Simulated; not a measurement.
Predict the output of the script below (unnamed code's Python interface).

`run_md.py`
```python
"""A short Born-Oppenheimer trajectory of FGaHI."""

import dft as az
import numpy as np

BASIS = "def2-SVP"
FUNCTIONAL = "hf"
N_STEPS = 40
TEMPERATURE_K = 200

GEOMETRY = """
F    -1.82710   -0.11470   -0.02970
Ga    0.00470    0.18420   -0.27270
I     1.21240   -1.54310    0.82560
H     0.66550    1.41330   -0.54360
"""

system = az.Crystal.molecule()
for line in GEOMETRY.strip().splitlines():
    symbol, *xyz = line.split()
    system = system.atom(symbol, [float(v) for v in xyz])

calculation = (
    system.calculation()
    .basis(gaussian=BASIS)
    .functional(FUNCTIONAL)
    .accuracy("medium")
)
symbols = [site.symbol for site in system.cartesian_sites]
start = np.array([site.position_ang for site in system.cartesian_sites], dtype=float)
data = calculation.relax(force_tolerance=0.02, max_steps=100).run().report
end = np.array(data["positions_ang"])
minimum = az.Crystal.molecule()
for symbol, place in zip(symbols, end):
    minimum = minimum.atom(symbol, place.tolist())

# dynamics from the relaxed geometry
calculation = (
    minimum.calculation()
    .basis(gaussian=BASIS)
    .functional(FUNCTIONAL)
    .accuracy("medium")
    .md("nve", timestep=0.5, steps=N_STEPS, temperature=TEMPERATURE_K, initial_velocities="maxwell_boltzmann", seed=16)
)
frames = []
res = calculation.session().plan().execute(on_event=lambda e: frames.append(e["data"]) if e["event"] == "md_step" else None)
print("t (fs)   E_pot (eV)      E_kin (eV)   T (K)   d(0-1) (A)")
for f in frames[::2]:
    xyz = np.array(f["positions_ang"])
    print(f"{f['time_fs']:6.2f} {f['lagrangian_ev']:14.5f} {f['e_kin_ev']:10.5f} {f['temperature_k']:8.1f} {np.linalg.norm(xyz[0] - xyz[1]):9.4f}")
kept = np.array([f["conserved_ev"] for f in frames])
print(f"conserved energy moves by at most {1000 * np.ptp(kept):.3f} meV")
```

Running `python run_md.py` prints:
```text
t (fs)   E_pot (eV)      E_kin (eV)   T (K)   d(0-1) (A)
  0.00   -63121.94259    0.05170    200.0    1.7369
  1.00   -63121.94122    0.05035    194.7    1.7365
  2.00   -63121.93794    0.04710    182.2    1.7361
  3.00   -63121.93441    0.04359    168.6    1.7357
  4.00   -63121.93216    0.04135    159.9    1.7353
  5.00   -63121.93157    0.04074    157.6    1.7349
  6.00   -63121.93162    0.04076    157.7    1.7346
  7.00   -63121.93073    0.03985    154.2    1.7344
  8.00   -63121.92789    0.03702    143.2    1.7342
  9.00   -63121.92333    0.03248    125.6    1.7341
 10.00   -63121.91830    0.02748    106.3    1.7341
 11.00   -63121.91433    0.02352     91.0    1.7341
 12.00   -63121.91241    0.02160     83.5    1.7343
 13.00   -63121.91252    0.02170     83.9    1.7346
 14.00   -63121.91367    0.02282     88.3    1.7349
 15.00   -63121.91438    0.02351     90.9    1.7354
 16.00   -63121.91356    0.02269     87.8    1.7358
 17.00   -63121.91120    0.02035     78.7    1.7363
 18.00   -63121.90851    0.01769     68.4    1.7369
 19.00   -63121.90717    0.01636     63.3    1.7374
 20.00   -63121.90818    0.01737     67.2    1.7379
conserved energy moves by at most 0.080 meV
```

Notes:
- These settings explore the input space; basis and method may be short of convergence.
- The trajectory is only some femtoseconds long, so its temperature is not equilibrated; where the script doesn't relax first, it starts from a rough generated geometry.
- def2 sets replace the cores of elements past krypton by effective core potentials.
- The temperature counts the internal degrees of freedom alone.
- Wall time of the script: 67 s on 1 thread of Arm Neoverse V2, with other jobs on the host, peak memory 0.24 GiB.

(Lines on the test bed's own set-up are left out of the output.)
